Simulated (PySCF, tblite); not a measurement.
**C5H9B: geometry, infrared bands and NMR shifts**

What infrared bands and NMR shifts should C5H9B (`BC[C@H]1CC1=C`) show?

Programs: tblite 0.8.0 and PySCF 2.14.0, with density-fitted response routines of our own. Each step states its level of theory. These are calculated values for one molecule in the gas phase, unless marked as measured. Atoms count from 0, in the outputs and in this text.

### 1 Starting geometry

15 atoms, charge 0, multiplicity 1; geometry from: force field or distance geometry start.

Bonds of the start (Å): B0–C1 1.62, C1–C2 1.50, C2–C3 1.51, C3–C4 1.47, C4–C5 1.34, C4–C2 1.51, B0–H6 1.18, B0–H7 1.17, C1–H8 1.12, C1–H9 1.10, C2–H10 1.10, C3–H11 1.10, C3–H12 1.10, C5–H13 1.07, C5–H14 1.11.

### 2 Relaxing the molecule with GFN2-xTB

Job settings and geometry (Å):

```
{"job": {"kind": "relax", "xc": "GFN2-xTB", "basis": "xTB"}, "charge": 0, "multiplicity": 1}
B      2.302100    -0.159600    -0.023400
C      1.023400     0.798100    -0.276700
C     -0.003500    -0.060600    -0.954600
C     -0.497300    -1.276200    -0.216200
C     -1.313100    -0.058400    -0.195900
C     -2.362900     0.715100     0.106200
H      3.278400    -0.058300    -0.678700
H      2.130600    -1.160600     0.559300
H      0.679000     1.133100     0.737800
H      1.348900     1.644300    -0.894300
H     -0.114900    -0.011200    -2.047900
H     -0.045500    -1.535600     0.757800
H     -0.828500    -2.107800    -0.862600
H     -3.179800     0.384300     0.712600
H     -2.421400     1.761400    -0.250800
```

The run is started by

```bash
$ OMP_NUM_THREADS=1 python probes_run.py task.json out
```

This one command runs all jobs of the session in turn.

The log of the run:

```text
step      E/eV     max force
  0    -446.91846    2.366
  1    -447.10781    1.529
  2    -447.20021    1.565
  3    -447.24878    0.513
  4    -447.27526    0.357
  5    -447.28732    0.336
  6    -447.30003    0.260
  7    -447.30721    0.218
  8    -447.31500    0.215
  9    -447.32279    0.234
 10    -447.33124    0.233
 11    -447.33926    0.299
 12    -447.34630    0.264
 13    -447.35178    0.173
 14    -447.35594    0.147
 15    -447.35957    0.148
 16    -447.36334    0.176
 17    -447.36659    0.142
 18    -447.36862    0.103
 19    -447.36973    0.092
 20    -447.37053    0.081
 21    -447.37130    0.075
 22    -447.37196    0.079
 23    -447.37252    0.066
 24    -447.37310    0.063
 25    -447.37385    0.080
 26    -447.37473    0.074
 27    -447.37570    0.077
 28    -447.37669    0.078
 29    -447.37767    0.087
 30    -447.37859    0.088
 31    -447.37942    0.071
 32    -447.38017    0.062
 33    -447.38091    0.074
 34    -447.38169    0.071
 35    -447.38256    0.079
 36    -447.38356    0.081
 37    -447.38472    0.083
 38    -447.38600    0.100
 39    -447.38738    0.101
 40    -447.38892    0.111
 41    -447.39065    0.119
 42    -447.39254    0.127
 43    -447.39459    0.127
 44    -447.39676    0.103
 45    -447.39904    0.099
 46    -447.40147    0.109
 47    -447.40405    0.137
 48    -447.40666    0.169
 49    -447.40119    0.439
 50    -447.41124    0.115
 51    -447.41370    0.100
 52    -447.41960    0.170
 53    -447.42084    0.104
 54    -447.42253    0.077
 55    -447.42424    0.059
 56    -447.42474    0.050
 57    -447.42511    0.050
 58    -447.42538    0.054
 59    -447.42573    0.056
 60    -447.42637    0.076
 61    -447.42743    0.102
 62    -447.42881    0.098
 63    -447.43014    0.076
 64    -447.43096    0.101
 65    -447.43112    0.138
 66    -447.43225    0.069
 67    -447.43309    0.065
 68    -447.43473    0.093
 69    -447.43628    0.132
 70    -447.43816    0.138
 71    -447.43958    0.120
 72    -447.44036    0.191
 73    -447.44189    0.088
 74    -447.44300    0.089
 75    -447.44527    0.093
 76    -447.44660    0.090
 77    -447.44814    0.086
 78    -447.44933    0.068
 79    -447.45018    0.085
 80    -447.45085    0.066
 81    -447.45148    0.103
 82    -447.45212    0.077
 83    -447.45253    0.049
 84    -447.45313    0.032
 85    -447.45331    0.033
 86    -447.45352    0.028
 87    -447.45362    0.024
 88    -447.45368    0.020
 89    -447.45373    0.016
 90    -447.45377    0.016
 91    -447.45382    0.014
 92    -447.45386    0.014
 93    -447.45390    0.018
 94    -447.45396    0.025
 95    -447.45406    0.030
 96    -447.45419    0.027
 97    -447.45431    0.024
 98    -447.45440    0.028
 99    -447.45449    0.028
100    -447.45460    0.027
101    -447.45472    0.024
102    -447.45481    0.018
103    -447.45486    0.016
104    -447.45490    0.017
105    -447.45496    0.016
106    -447.45503    0.015
107    -447.45507    0.014
108    -447.45509    0.009
```

Relaxation path: (not every step is listed)

```tsv
step	energy from step 0 (eV)	largest force (eV/Å)
0	0.0000	2.3658
1	-0.1893	1.5290
2	-0.2818	1.5648
3	-0.3303	0.5126
4	-0.3568	0.3574
5	-0.3689	0.3363
6	-0.3816	0.2602
7	-0.3888	0.2179
8	-0.3965	0.2151
17	-0.4481	0.1420
26	-0.4563	0.0744
35	-0.4641	0.0789
44	-0.4783	0.1035
53	-0.5024	0.1036
62	-0.5104	0.0977
71	-0.5211	0.1204
80	-0.5324	0.0659
89	-0.5353	0.0156
98	-0.5359	0.0279
103	-0.5364	0.0157
104	-0.5364	0.0169
105	-0.5365	0.0161
106	-0.5366	0.0154
107	-0.5366	0.0138
108	-0.5366	0.0093
```

Distances of close pairs at the start and the end, largest changes first:

```tsv
bond	before (Å)	after (Å)	change (Å)
B0–C1	1.618	1.569	-0.048
C2–C4	1.514	1.466	-0.048
C4–C5	1.339	1.308	-0.031
C5–H14	1.107	1.079	-0.028
C1–H8	1.123	1.096	-0.027
C3–H12	1.104	1.081	-0.023
C3–H11	1.105	1.082	-0.023
C1–C2	1.500	1.518	+0.017
```

The end geometry stands in the next job.

### 3 Infrared spectrum with GFN2-xTB

Job settings and geometry (Å):

```
{"job": {"kind": "ir", "xc": "GFN2-xTB", "basis": "xTB"}, "charge": 0, "multiplicity": 1}
B      2.524891    -0.098679    -0.331445
C      1.123173     0.599115    -0.228125
C     -0.059512    -0.163340    -0.796927
C     -0.732644    -1.245277     0.030728
C     -1.403304     0.030292    -0.244645
C     -2.441559     0.804074    -0.061726
H      3.461419     0.455188     0.097853
H      2.646565    -1.151017    -0.824973
H      0.916578     0.837332     0.821327
H      1.176817     1.578194    -0.719517
H      0.017689    -0.350421    -1.863092
H     -0.365602    -1.427273     1.031862
H     -1.081911    -2.139636    -0.466087
H     -3.296109     0.485341     0.514526
H     -2.490904     1.794098    -0.487326
```

The log of the run:

```text
mode    cm-1     km/mol
  1      52.1      0.03
  2     123.4      4.49
  3     132.0      0.36
  4     277.0      0.29
  5     317.4      1.24
  6     345.2      1.81
  7     468.6      0.56
  8     573.2      0.15
  9     661.4      0.69
 10     761.4      4.50
 11     811.0      3.55
 12     850.3    168.61
 13     881.0     15.87
 14     916.8     47.63
 15     942.3      8.01
 16     959.0     10.78
 17     990.0      7.87
 18    1027.2      7.68
 19    1049.4      1.30
 20    1088.3      4.83
 21    1120.8     22.49
 22    1160.8      0.99
 23    1188.4      8.20
 24    1194.1     58.08
 25    1262.9     23.24
 26    1344.3     12.99
 27    1419.6      0.82
 28    1439.1     20.91
 29    1448.3      0.80
 30    1889.2     25.99
 31    2640.9    110.82
 32    2676.2    133.50
 33    2913.9     31.03
 34    2946.0     28.25
 35    3017.5     37.05
 36    3063.4     33.05
 37    3069.4     35.04
 38    3074.5     33.67
 39    3088.5     48.36
```

The strongest bands and the atoms that carry them (share of the mass-weighted mode):

```tsv
cm⁻¹	km/mol	atoms
850	168.6	H7 22 %, H6 20 %, B0 19 %
917	47.6	H12 15 %, H11 13 %
1194	58.1	H6 34 %, H7 30 %, B0 17 %
2641	110.8	H6 61 %, H7 35 %
2676	133.5	H7 57 %, H6 32 %, B0 11 %
3018	37.0	H10 91 %
3069	35.0	H12 88 %
3088	48.4	H14 53 %, H13 37 %
```

### 4 Nuclear shieldings: PBE0/pcSseg-1

Same as in step 3 but for these lines:

```diff
@@ -1,2 +1,2 @@
-{"job": {"kind": "ir", "xc": "GFN2-xTB", "basis": "xTB"}, "charge": 0, "multiplicity": 1}
+{"job": {"kind": "nmr", "xc": "PBE0", "basis": "pcSseg-1"}, "charge": 0, "multiplicity": 1}
 B      2.524891    -0.098679    -0.331445
```

Level: GIAO PBE0/pcSseg-1 NMR shielding, non-relativistic, gas phase.

The log of the run:

```text
coarse grid: 12096 points
cycle   1  E = -220.3178418333  dE =  7.081e-01  |g| = 3.625e-01  |ddm| = 3.416e+00
cycle   2  E = -220.3225716013  dE = -4.730e-03  |g| = 3.549e-01  |ddm| = 6.805e-01
cycle   3  E = -220.3563353818  dE = -3.376e-02  |g| = 3.251e-02  |ddm| = 3.591e-01
cycle   4  E = -220.3564551247  dE = -1.197e-04  |g| = 2.459e-02  |ddm| = 5.654e-02
cycle   5  E = -220.3565965995  dE = -1.415e-04  |g| = 6.570e-03  |ddm| = 2.576e-02
cycle   6  E = -220.3566073430  dE = -1.074e-05  |g| = 1.629e-03  |ddm| = 6.793e-03
cycle   7  E = -220.3566079608  dE = -6.178e-07  |g| = 3.949e-04  |ddm| = 1.890e-03
final grid: 115600 points
cycle   8  E = -220.3917616333  dE = -3.609e-05  |g| = 7.080e-03  |ddm| = 3.217e-02
cycle   9  E = -220.3917591808  dE =  2.452e-06  |g| = 7.831e-03  |ddm| = 1.466e-02
cycle  10  E = -220.3917752093  dE = -1.603e-05  |g| = 1.279e-03  |ddm| = 8.173e-03
cycle  11  E = -220.3917756172  dE = -4.080e-07  |g| = 2.146e-04  |ddm| = 1.218e-03
cycle  12  E = -220.3917756279  dE = -1.063e-08  |g| = 7.024e-05  |ddm| = 2.112e-04
cycle  13  E = -220.3917756291  dE = -1.192e-09  |g| = 1.905e-05  |ddm| = 7.839e-05
cycle  14  E = -220.3917756291  dE = -8.731e-11  |g| = 4.119e-06  |ddm| = 2.736e-05
converged SCF energy = -220.3917756291

GIAO shielding tensors (ppm)
atom      isotropic    diamagn.    paramagn.     s11        s22        s33       span
  0 B        6.342     191.116    -184.774    -74.790    -33.184    126.999    201.789
  1 C      145.830     248.285    -102.455    112.707    159.327    165.456     52.749
  2 C      168.247     249.798     -81.551    136.712    158.693    209.336     72.623
  3 C      174.589     251.350     -76.761    147.112    164.133    212.521     65.408
  4 C       39.849     264.332    -224.483    -61.045    -14.097    194.690    255.734
  5 C       77.595     255.811    -178.215    -23.877     87.545    169.118    192.996
  6 H       23.559      28.964      -5.406     15.866     26.935     27.875     12.009
  7 H       23.351      29.286      -5.935     14.006     27.420     28.628     14.623
  8 H       30.697      30.975      -0.277     25.793     29.842     36.456     10.663
  9 H       29.309      30.110      -0.801     23.937     28.443     35.547     11.611
 10 H       29.924      31.666      -1.742     24.768     26.906     38.099     13.331
 11 H       31.192      31.704      -0.513     26.465     28.539     38.572     12.108
 12 H       30.333      30.778      -0.445     25.472     26.298     39.228     13.756
 13 H       25.919      29.459      -3.540     23.699     24.116     29.942      6.243
 14 H       25.835      31.323      -5.489     23.378     24.077     30.048      6.670
```

Wall time 37 s (1 thread of Arm Neoverse N1, shared host); peak memory 0.7 GiB.

The references, computed at this level on geometries of the same kind, shield at (ppm): ¹H TMS 31.72, ¹³C TMS 186.9, ¹¹B BF3·OEt2 100.1. Their shielding less the atom's gives the shift. The references are single molecules in the gas phase. Atoms listed in one row are averaged.

```tsv
atoms	environment	σ (ppm)	δ (ppm)	δ scaled to CDCl3
C4	fully substituted alkene carbon	39.8	147.1	141.6
C5	terminal =CH2 carbon	77.6	109.3	104.8
C1	sp3 CH2 bonded to B	145.8	41.1	38.2
C2	three-membered-ring carbon	168.2	18.7	16.3
C3	three-membered-ring carbon	174.6	12.3	10.1
H6, H7	hydrogen on a boron bonded to C	23.45	8.26	–
H14	hydrogen on a terminal =CH2 carbon	25.83	5.88	5.65
H13	hydrogen on a terminal =CH2 carbon	25.92	5.80	5.57
H9	hydrogen on an sp3 CH2 bonded to B	29.31	2.41	2.38
H10	hydrogen on a three-membered-ring carbon	29.92	1.79	1.80
H12	hydrogen on a three-membered-ring carbon	30.33	1.38	1.41
H8	hydrogen on an sp3 CH2 bonded to B	30.70	1.02	1.07
H11	hydrogen on a three-membered-ring carbon	31.19	0.53	0.60
B0	boron bonded to C, 2 H	6.3	93.7	–
```

The scaled column applies a straight-line fit of computed shieldings to shifts measured in CDCl3 (root-mean-square error 0.16 ppm for H, 1.9 ppm for C).

The run also stored atomic charges by several schemes (e):

```tsv
atoms	Mulliken	IAO	Hirshfeld	ESP fit
B0	0.20	0.08	0.17	0.48
C1	-0.37	-0.41	-0.13	-0.28
C2	-0.24	-0.13	-0.04	0.00
C3	-0.14	-0.31	-0.09	-0.44
C4	-0.22	0.01	-0.01	0.20
C5	-0.13	-0.34	-0.11	-0.61
```

Mayer bond orders: B0–C1 1.01, C1–C2 1.00, C2–C3 0.95, C3–C4 0.93, C4–C5 2.08, C4–C2 0.92.

Ring of atoms C2, C3, C4: NICS(0) -30.5, NICS(1) -7.9, NICS(1)zz -19.1 ppm (means of both faces).

In rings of three or four atoms NICS is ruled by the nearby σ bonds, so it says little on aromaticity.

The fields below are evaluated on a grid from the run's orbitals.

Frontier orbitals at PBE0/pcSseg-1, with the share of their density that lies nearest to each atom:

```tsv
orbital	energy (eV)	lies on
HOMO	-7.42	C4, C5 about 36 % each
LUMO	-1.40	B0 52 %; H6, H7 about 15 % each
```

ELF in a plane through or near 8 of the atoms.

Ten even steps from '0' (0.00) to '9' (1.00):
```
0000000000000000000000000000
0000000000000000000000000000
0000000000000000000000000000
0000000000000026620000000000
0000000000000189992000000000
0000002540000289993000000000
0000069997002478961000000000
0000179999003740662000000000
0000049997204786875212200000
0000136634646556327557740000
0002788165937868348168860000
0004999838733646574446530000
0002999623798400127995100000
0000486102999600039998100000
0000000002999600028997100000
0000000000476100003652000000
0000000000000000000000000000
0000000000000000000000000000
0000000000000000000000000000
0000000000000000000000000000
```
The map spans 12.0 Å across and 9.6 Å up, centred on the molecule. Atoms in the plane (x, y in Å): B0 (-2.5, -0.1), C1 (-1.1, -0.7), C3 (0.7, 1.3), C4 (1.4, 0.1), C5 (2.5, -0.6), H9 (-1.1, -1.7), H12 (0.9, 2.2), H14 (2.6, -1.6).

On the surface of density 0.002 e/bohr³ the electrostatic potential runs from -0.71 V near C5 to 1.41 V near B0.

### 5 Summary of results

| quantity | value |
| --- | --- |
| strongest single infrared mode (GFN2-xTB) | 850 cm⁻¹, 169 km/mol |
| zero-point energy (GFN2-xTB) | 76.0 kcal/mol |
| ¹³C shifts against TMS (PBE0/pcSseg-1) | 147.1, 109.3, 41.1, 18.7, 12.3 ppm |
| ¹H shifts against TMS (PBE0/pcSseg-1, means over atoms taken as alike) | 8.26, 5.88, 5.80, 2.41, 1.79, 1.38, 1.02, 0.53 ppm |
| ¹¹B shifts against BF3·OEt2 (PBE0/pcSseg-1) | 93.7 ppm |
| surface potential, least and greatest | -0.71 V and 1.41 V |

What this shows: Over 108 steps the energy fell by 0.537 eV; of the close pairs, B0–C1 changed most, 1.618 to 1.569 Å. No mode is imaginary among the 39: a minimum at this level. The strongest single mode, at 850 cm⁻¹, has its largest shares on H7, H6 and B0 (the list is cut at 3 atoms). GFN2-xTB is a fitted tight-binding method: band positions and strengths are rough. Its intensities can rank the bands wrongly. The most deshielded carbon is C4 (fully substituted alkene carbon), at 147.1 ppm: as expected for a trigonal carbon in a double bond. At PBE0/pcSseg-1: The widest tensor belongs to C4: span 256 ppm, with a paramagnetic part of -224 ppm. At PBE0/pcSseg-1, counted by nearest atom on the grid, the HOMO lies on C4, C5 about 36 % each, the LUMO on B0 52 %; H6, H7 about 15 % each.
